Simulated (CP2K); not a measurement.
# C2H9AlBN (SMILES CB(C)[NH][AlH2]): GFN1-xTB

What is the vertical ionisation energy of C2H9AlBN at GFN1-xTB? 

The calculation is run with CP2K 2026.2.

4 further runs of the same task are left out: 1 that didn't finish, 3 set aside as unsound or not needed.

## Step 1: The structure to begin with

The species is C2H9AlBN (14 atoms), meant as a singlet with charge 0. SMILES: `CB(C)[NH][AlH2]`. Geometry: a GFN2-xTB relaxation, a rough one for these elements and not checked as a minimum.

Bond lengths: C1–B2 1.588 Å, B2–C3 1.587 Å, B2–N4 1.415 Å, N4–Al5 1.811 Å, C1–H6 1.107 Å, C1–H7 1.088 Å, C1–H8 1.088 Å, C3–H9 1.090 Å, C3–H10 1.088 Å, C3–H11 1.088 Å, N4–H12 1.016 Å, Al5–H13 1.544 Å, Al5–H14 1.543 Å. Some angles: C1–B2–C3 121.9°, C1–B2–N4 115.2°, C3–B2–N4 122.9°, B2–N4–Al5 117.6°, B2–C1–H6 109.3°, B2–C1–H7 112.6°, B2–C1–H8 113.1°, B2–C3–H9 109.8°, B2–C3–H10 112.1°, B2–C3–H11 113.4°.

## Step 2: Energy and gradient at GFN1-xTB

mol.inp

```
&GLOBAL
  PROJECT_NAME mol
  RUN_TYPE ENERGY_FORCE
  PRINT_LEVEL MEDIUM
&END GLOBAL
&FORCE_EVAL
  METHOD QUICKSTEP
  &DFT
    &QS
      METHOD XTB
      EPS_DEFAULT 1.0E-10
      &XTB
        GFN_TYPE 1
        CHECK_ATOMIC_CHARGES F
      &END XTB
    &END QS
    &POISSON
      PERIODIC NONE
      POISSON_SOLVER ANALYTIC
    &END POISSON
    &SCF
      SCF_GUESS ATOMIC
      EPS_SCF 1.0E-07
      MAX_SCF 50
      &OT
        MINIMIZER DIIS
        PRECONDITIONER FULL_ALL
      &END OT
      &OUTER_SCF
        EPS_SCF 1.0E-07
        MAX_SCF 5
      &END OUTER_SCF
    &END SCF
    &PRINT
      &MOMENTS
        PERIODIC F
        REFERENCE COM
        MAX_MOMENT 1
      &END MOMENTS
      &MO_CUBES
        NLUMO 3
        NHOMO -1
        WRITE_CUBE F
      &END MO_CUBES
      &HIRSHFELD OFF
      &END HIRSHFELD
    &END PRINT
  &END DFT
  &SUBSYS
    &CELL
      ABC 19.9 22 19.8
      PERIODIC NONE
    &END CELL
    &COORD
      C     -0.629060    -0.035040     1.231910
      B     -0.089780     0.439930    -0.184340
      C     -0.446610     1.865680    -0.782440
      N      0.706470    -0.505410    -0.873310
      Al     1.005980    -2.098650    -0.065360
      H     -0.310640    -1.079130     1.413990
      H     -0.239820     0.567140     2.050520
      H     -1.714200    -0.009010     1.305580
      H     -1.457440     1.852970    -1.188910
      H     -0.432290     2.643340    -0.021650
      H      0.216560     2.175430    -1.587700
      H      1.050980    -0.202020    -1.779410
      H      0.111630    -3.319100    -0.374790
      H      2.228210    -2.296120     0.855910
    &END COORD
    &TOPOLOGY
      &CENTER_COORDINATES
      &END CENTER_COORDINATES
    &END TOPOLOGY
  &END SUBSYS
  &PRINT
    &FORCES ON
    &END FORCES
  &END PRINT
&END FORCE_EVAL
```

Run with:

```
$ OMP_NUM_THREADS=1 cp2k.psmp -i mol.inp > mol.out 2>&1
```

Standard output:

```text
CP2K| version string:                                       CP2K version 2026.2
[...]
 GLOBAL| Method name                                                        CP2K
[...]
 GLOBAL| Run type                                                   ENERGY_FORCE
[...]
                             - Atoms:                                         14
[...]
                             - Spherical basis functions:                     43
[...]
 Number of electrons:                                                         28
[...]
     1 OT DIIS     0.15E+00    0.0     0.06005492       -14.9652031852 -1.50E+01
[...]
    13 OT DIIS     0.15E+00    0.0     0.00000005       -15.0402056593 -7.94E-13
  *** SCF run converged in    13 steps ***
[...]
 TB_DIPOLE| Moment [Debye]          0.03082980      -0.07390626      -0.05990012
 TB_DIPOLE| Derivative [a.u.]       0.00000000       0.00000000       0.00000000
[...]
 ENERGY| Total FORCE_EVAL ( QS ) energy [hartree]            -15.040205659343760
 FORCES| Atomic forces [hartree/bohr]
 FORCES|   Atom     x               y               z               |f|
 FORCES|      1 -2.26684324E-04 -1.29301333E-03  1.19791599E-03   1.77715277E-03
 FORCES|      2  2.76900104E-03 -3.94125367E-04 -4.17494775E-03   5.02522540E-03
 FORCES|      3 -8.67836071E-04 -5.42027153E-04  3.74755806E-05   1.02388344E-03
 FORCES|      4 -1.97583953E-03  1.03605221E-02 -4.77349663E-03   1.15771598E-02
 FORCES|      5  2.91318048E-03 -1.28156804E-02  5.34594232E-03   1.41882833E-02
 FORCES|      6  7.29092749E-04 -2.11374883E-03  8.57078157E-05   2.23760054E-03
 FORCES|      7  1.11340592E-03  2.11143325E-03  1.79952455E-03   2.98933299E-03
 FORCES|      8 -2.76842884E-03  4.46676603E-04 -3.08346775E-04   2.82113381E-03
 FORCES|      9 -1.96611968E-03 -8.49650587E-04 -6.55278959E-04   2.23984893E-03
 FORCES|     10  7.14754735E-04  6.02669883E-04  2.40888474E-03   2.58395260E-03
 FORCES|     11  2.19370462E-03 -1.40539776E-03 -1.18120026E-03   2.86054486E-03
 FORCES|     12 -9.83395156E-04  7.27214408E-04  1.32622778E-03   1.80410281E-03
 FORCES|     13 -9.15713396E-04  2.62551583E-03 -5.52638883E-04   2.83500867E-03
[...]
```

It took 0.66 s on 1 thread of Arm Neoverse N1, shared host; peak memory 0.15 GiB.

## Step 3: The doublet cation, same level

molecule.inp

```
&GLOBAL
 PROJECT_NAME molecule
 RUN_TYPE ENERGY_FORCE
 PRINT_LEVEL MEDIUM
&END GLOBAL

&FORCE_EVAL
 METHOD Quickstep
 &DFT
  CHARGE 1
  MULTIPLICITY 2
  LSD T
  ! Quickstep
  &QS
   METHOD XTB
   EPS_DEFAULT 1.0E-10
   &XTB
    GFN_TYPE 1
    CHECK_ATOMIC_CHARGES F
   &END XTB
  &END QS
  ! no periodic images
  &POISSON
   PERIODIC NONE
   POISSON_SOLVER ANALYTIC
  &END POISSON
  ! SCF settings
  &SCF
   SCF_GUESS ATOMIC
   EPS_SCF 1.0E-07
   MAX_SCF 40
   &OT ON
    MINIMIZER CG
    PRECONDITIONER FULL_SINGLE_INVERSE
   &END OT
   &OUTER_SCF
    EPS_SCF 1.0E-07
    MAX_SCF 10
   &END OUTER_SCF
  &END SCF
  ! extra output
  &PRINT
   &MOMENTS
    PERIODIC F
    REFERENCE COM
    MAX_MOMENT 1
   &END MOMENTS
   &MO_CUBES
    NLUMO 3
    NHOMO -1
    WRITE_CUBE F
   &END MO_CUBES
   &HIRSHFELD OFF
   &END HIRSHFELD
  &END PRINT
 &END DFT
 ! atoms, cell and kinds
 &SUBSYS
  ! vacuum box
  &CELL
   ABC [angstrom] 19.9 22 19.8
   PERIODIC NONE
  &END CELL
  &COORD
   C     -0.629060    -0.035040     1.231910
   B     -0.089780     0.439930    -0.184340
   C     -0.446610     1.865680    -0.782440
   N      0.706470    -0.505410    -0.873310
   Al     1.005980    -2.098650    -0.065360
   H     -0.310640    -1.079130     1.413990
   H     -0.239820     0.567140     2.050520
   H     -1.714200    -0.009010     1.305580
   H     -1.457440     1.852970    -1.188910
   H     -0.432290     2.643340    -0.021650
   H      0.216560     2.175430    -1.587700
   H      1.050980    -0.202020    -1.779410
   H      0.111630    -3.319100    -0.374790
   H      2.228210    -2.296120     0.855910
  &END COORD
  &TOPOLOGY
   &CENTER_COORDINATES
   &END CENTER_COORDINATES
  &END TOPOLOGY
 &END SUBSYS
 ! extra output
 &PRINT
  &FORCES ON
  &END FORCES
 &END PRINT
&END FORCE_EVAL
```

Run with:

```
$ OMP_NUM_THREADS=1 cp2k.psmp -i molecule.inp > molecule.out 2>&1
```

Standard output:

```text
CP2K| version string:                                       CP2K version 2026.2
[...]
 GLOBAL| Method name                                                        CP2K
[...]
 GLOBAL| Run type                                                   ENERGY_FORCE
[...]
                             - Atoms:                                         14
[...]
                             - Spherical basis functions:                     43
[...]
 Number of electrons:                                                         14
[...]
     1 OT CG       0.80E-01    0.0     0.03627575       -14.4092228009 -1.44E+01
[...]
     6 OT CG       0.39E+00    0.0     0.00000008       -14.5197967164 -2.86E-12
  *** SCF run converged in     6 steps ***
[...]
 TB_DIPOLE| Moment [Debye]          0.26388109      -1.35304640      -0.19803263
 TB_DIPOLE| Derivative [a.u.]       0.00000000       0.00000000       0.00000000
[...]
 ENERGY| Total FORCE_EVAL ( QS ) energy [hartree]            -14.519796716432111
 FORCES| Atomic forces [hartree/bohr]
 FORCES|   Atom     x               y               z               |f|
 FORCES|      1 -3.72294567E-03 -2.08129112E-03 -3.88618360E-03   5.77014039E-03
 FORCES|      2 -1.54387169E-02  1.40053512E-02  8.66029411E-03   2.25722072E-02
 FORCES|      3  8.83060284E-03  2.18115140E-03  3.52532439E-03   9.75524885E-03
 FORCES|      4  1.12539489E-02 -2.15750527E-03 -1.25892030E-02   1.70233435E-02
 FORCES|      5  9.71554469E-03 -1.29277583E-02  1.25800972E-02   2.04884745E-02
 FORCES|      6  6.27265529E-04 -3.38667784E-03 -1.41285473E-03   3.72279564E-03
 FORCES|      7  1.22665135E-03  3.87457092E-03 -1.75541450E-04   4.06789726E-03
 FORCES|      8 -2.71810295E-03  5.57141458E-04  1.05382436E-03   2.96800203E-03
 FORCES|      9 -2.77470350E-03 -5.58616838E-03  1.45744603E-03   6.40534196E-03
 FORCES|     10 -3.47886650E-04  9.43021781E-04  1.42506859E-03   1.74388523E-03
 FORCES|     11  2.53235473E-03 -2.03606342E-03 -2.77859940E-04   3.26122383E-03
 FORCES|     12 -5.43105547E-03 -2.88496050E-03 -4.82453808E-03   7.81636286E-03
 FORCES|     13 -2.87236465E-04  7.51573521E-03 -2.13035003E-03   7.81710764E-03
[...]
```

Wall time 1.9 s (1 thread of Arm Neoverse N1, shared host); peak memory 0.15 GiB.

## Step 4: What came out

At GFN1-xTB:

```
                                                   quantity          value
                             singlet C2H9AlBN: total energy   -15.04021 Eh
singlet C2H9AlBN: dipole moment (from atomic charges alone)         0.10 D
                              singlet C2H9AlBN: HOMO energy      -11.12 eV
                        singlet C2H9AlBN: dispersion energy  -12.17 kJ/mol
                 singlet C2H9AlBN: largest force on an atom     0.730 eV/Å
                               doublet cation: total energy   -14.51980 Eh
         doublet cation: HOMO energy (highest over α and β)      -16.96 eV
                          doublet cation: dispersion energy  -12.17 kJ/mol
                   doublet cation: largest force on an atom     1.161 eV/Å
         vertical ionisation energy (to the doublet cation)      14.161 eV
```

What this shows: The vertical ionisation energy comes to 14.16 eV (327 kcal/mol). The largest force (singlet C2H9AlBN) is 0.73 eV/Å: the shape isn't a stationary point for this species at this level. No empirical shift is applied, and without it xTB methods put this difference several eV too high. The dipole (singlet C2H9AlBN) comes from point charges on the atoms alone, without atomic dipoles, so it is partial.
